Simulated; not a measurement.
# LiHF2: single points about a listed cell

A set of self-consistent runs on LiHF2 under random distortions, further strains and shifts, swapped elements, to map its energy surface near the listed cell.

Computed with an electronic-structure code (DFT PBE, scalar-relativistic, plane waves, PAW, unless a step's input says otherwise).

**1. The system as given**

Symmetry: R-3m, No. 166, trigonal system. The conventional cell has a = 2.934 Å, b = 2.934 Å, c = 13.100 Å, α = 90.00°, β = 90.00°, γ = 120.00°. Around Li (site symmetry -3m) lie 6 F at 1.99 Å. H (site symmetry -3m) is surrounded by 2 F at 1.14 Å. F (site symmetry 3m) has 1 H at 1.14 Å as nearest neighbours.

As a file:

```
CELL_PARAMETERS angstrom
1.46698 0.84696 4.36669
-1.46698 0.84696 4.36669
0.00000 -1.69393 4.36669
ATOMIC_POSITIONS crystal
Li 0.00000 0.00000 0.00000
H 0.50000 0.50000 0.50000
F 0.41330 0.41330 0.41330
F 0.58670 0.58670 0.58670
```

The structure comes from the Materials Project (structure only).

**2. A random distortion, cell strained**

The change: strain xx, yy, zz, yz, xz, xy = -1.5, -1.4, -0.7, +0.1, -0.2, -0.3 %; atoms moved by 0.03 Å root mean square, at most 0.04 Å.

Contents of input.yaml:

```yaml
crystal:
  lattice:
    - [1.4324723713, 0.8370792866, 4.3334704839]
    - [-1.4577493529, 0.8447076012, 4.3404826654]
    - [-0.0060321765, -1.6638397972, 4.3334955552]
  atoms:
    - { symbol: Li, position: [0.0018299823, -0.0018714906, 0.0026476021] }
    - { symbol: H, position: [0.4944295893, 0.5091264136, 0.4931943953] }
    - { symbol: F, position: [0.4104256619, 0.4065674047, 0.4278362127] }
    - { symbol: F, position: [0.5933147665, 0.5861776724, 0.57632179] }
basis:
  ecutwfc: 420
kpoints:
  mp_grid: { grid: [9, 9, 9] }
hamiltonian:
  xc: pbe
scf:
  occupations: { method: gaussian, width: 0.02 }
output:
  forces: true
  stress: true
  eigenvalues: true
```

**3. A change within a subgroup**

Contents of input.yaml:

```yaml
crystal:
  lattice:
    - [1.6083562653, 0.9285842332, 4.290877419]
    - [-1.3407795198, 0.8112255462, 4.2237482501]
    - [0.0321527685, -1.5667579054, 4.2237476762]
  atoms:
    - { symbol: Li, position: [-0.0032933835, 0.0062012675, 0.0062012675] }
    - { symbol: H, position: [0.499841264, 0.5001812248, 0.5001812248] }
    - { symbol: F, position: [0.4189559835, 0.406412679, 0.406412679] }
    - { symbol: F, position: [0.584496136, 0.5872048287, 0.5872048287] }
basis:
  ecutwfc: 420
kpoints:
  mp_grid: { grid: [9, 9, 9] }
hamiltonian:
  xc: pbe
scf:
  occupations: { method: gaussian, width: 0.02 }
output:
  forces: true
  stress: true
  eigenvalues: true
  populations: true
```

**4. A change within a subgroup**

Contents of input.yaml:

```yaml
crystal:
  lattice:
    - [1.4540892718, 0.842898526, 4.2565455743]
    - [-1.4443475605, 0.8338912468, 4.2550199114]
    - [-0.0029296769, -1.6807197927, 4.2565450099]
  atoms:
    - { symbol: Li, position: [0.0044797247, -0.0046667031, 0.0044797247] }
    - { symbol: H, position: [0.5132895866, 0.4699741669, 0.5132895866] }
    - { symbol: F, position: [0.4116267458, 0.4256552938, 0.4116267458] }
    - { symbol: F, position: [0.5706039429, 0.6090372424, 0.5706039429] }
basis:
  ecutwfc: 420
kpoints:
  mp_grid: { grid: [9, 9, 9] }
hamiltonian:
  xc: pbe
scf:
  occupations: { method: gaussian, width: 0.02 }
output:
  forces: true
  stress: true
  eigenvalues: true
```

**5. One element swapped, cell strained: F → Br, first probe**

Contents of input.yaml:

```yaml
crystal:
  lattice:
    - [1.9241769216, 1.1109240637, 5.7275907779]
    - [-1.9241769216, 1.1109240637, 5.7275907779]
    - [0.0, -2.2218481273, 5.7275907779]
  atoms:
    - { symbol: Li, position: [0.0, 0.0, 0.0] }
    - { symbol: H, position: [0.5, 0.5, 0.5] }
    - { symbol: Br, position: [0.41330188, 0.41330188, 0.41330188] }
    - { symbol: Br, position: [0.58669812, 0.58669812, 0.58669812] }
basis:
  ecutwfc: 420
kpoints:
  mp_grid: { grid: [6, 6, 6] }
hamiltonian:
  xc: pbe
scf:
  occupations: { method: gaussian, width: 0.1 }
output:
  forces: true
  stress: true
  eigenvalues: true
```

**6. One element swapped, cell strained: F → Br**

input.yaml: that of step 5 with these lines changed.

```diff
@@ -13,3 +13,3 @@
 kpoints:
-  mp_grid: { grid: [6, 6, 6] }
+  mp_grid: { grid: [9, 9, 9] }
 hamiltonian:
@@ -17,3 +17,3 @@
 scf:
-  occupations: { method: gaussian, width: 0.1 }
+  occupations: { method: gaussian, width: 0.02 }
 output:
```

**7. A distortion of lower symmetry**

Contents of input.yaml:

```yaml
crystal:
  lattice:
    - [1.4660300481, 0.8464128429, 4.6258516999]
    - [-1.4660300481, 0.8464128429, 4.6258516999]
    - [0.0, -1.6928256858, 4.6258516999]
  atoms:
    - { symbol: Li, position: [0.0078863007, 0.0078863007, 0.0078863007] }
    - { symbol: H, position: [0.4957591258, 0.4957591258, 0.4957591258] }
    - { symbol: F, position: [0.4200308033, 0.4200308033, 0.4200308033] }
    - { symbol: F, position: [0.5763237702, 0.5763237702, 0.5763237702] }
basis:
  ecutwfc: 420
kpoints:
  mp_grid: { grid: [9, 9, 9] }
hamiltonian:
  xc: pbe
scf:
  occupations: { method: gaussian, width: 0.02 }
output:
  forces: true
  stress: true
  eigenvalues: true
```

**8. A change within a subgroup**

Contents of input.yaml:

```yaml
crystal:
  lattice:
    - [1.4997413309, 0.9444907993, 4.3613647316]
    - [-1.4997413309, 0.9444907993, 4.3613647316]
    - [0.0, -1.6694244896, 4.3187794134]
  atoms:
    - { symbol: Li, position: [-0.0141107084, 0.0141107084, 0.0] }
    - { symbol: H, position: [0.5021885179, 0.4978114821, 0.5] }
    - { symbol: F, position: [0.4147237729, 0.4028015824, 0.4179495606] }
    - { symbol: F, position: [0.5971984176, 0.5852762271, 0.5820504394] }
basis:
  ecutwfc: 420
kpoints:
  mp_grid: { grid: [9, 9, 9] }
hamiltonian:
  xc: pbe
scf:
  occupations: { method: gaussian, width: 0.02 }
output:
  forces: true
  stress: true
  eigenvalues: true
  populations: true
```

Before running it: what results should come out? Wanted: for each run, case; energy; pressure; largest force.

The runs gave:

```
step                                        case  energy (meV/atom)  pressure (GPa)  largest force (eV/Å)  gap on the mesh (eV)
   2          a random distortion, cell strained               +0.0             9.1                  0.99                  8.67
   3                  a change within a subgroup              +20.1            11.3                  0.28                  8.58
   4                  a change within a subgroup              +41.7            14.1                  2.56                  8.78
   6  one element swapped, cell strained: F → Br                n/a            13.2                  3.89                  4.49
   7              a distortion of lower symmetry              +47.1             5.9                  3.05                  7.76
   8                  a change within a subgroup              -21.6             1.8                  0.38                  8.20
```

Energies are counted from step 2, with the smearing taken to zero. Other atoms or functionals have another zero of energy (n/a). 

Among the distorted cells of the listed formula and level the largest force, 3.05 eV/Å, acts on F3 in step 7. Among the distorted cells of the listed formula and level the gap runs from 7.76 eV to 8.78 eV.

These are semilocal Kohn-Sham gaps, which aren't the measured quantity. Such gaps usually fall short of the measured ones.

Cost: 7 timed runs behind this (PBE single point; inputs of 4 atoms) needed 1.3 to 8.1 s of wall time each (median 4.6 s), on one thread (processor not recorded). The program was a development build.
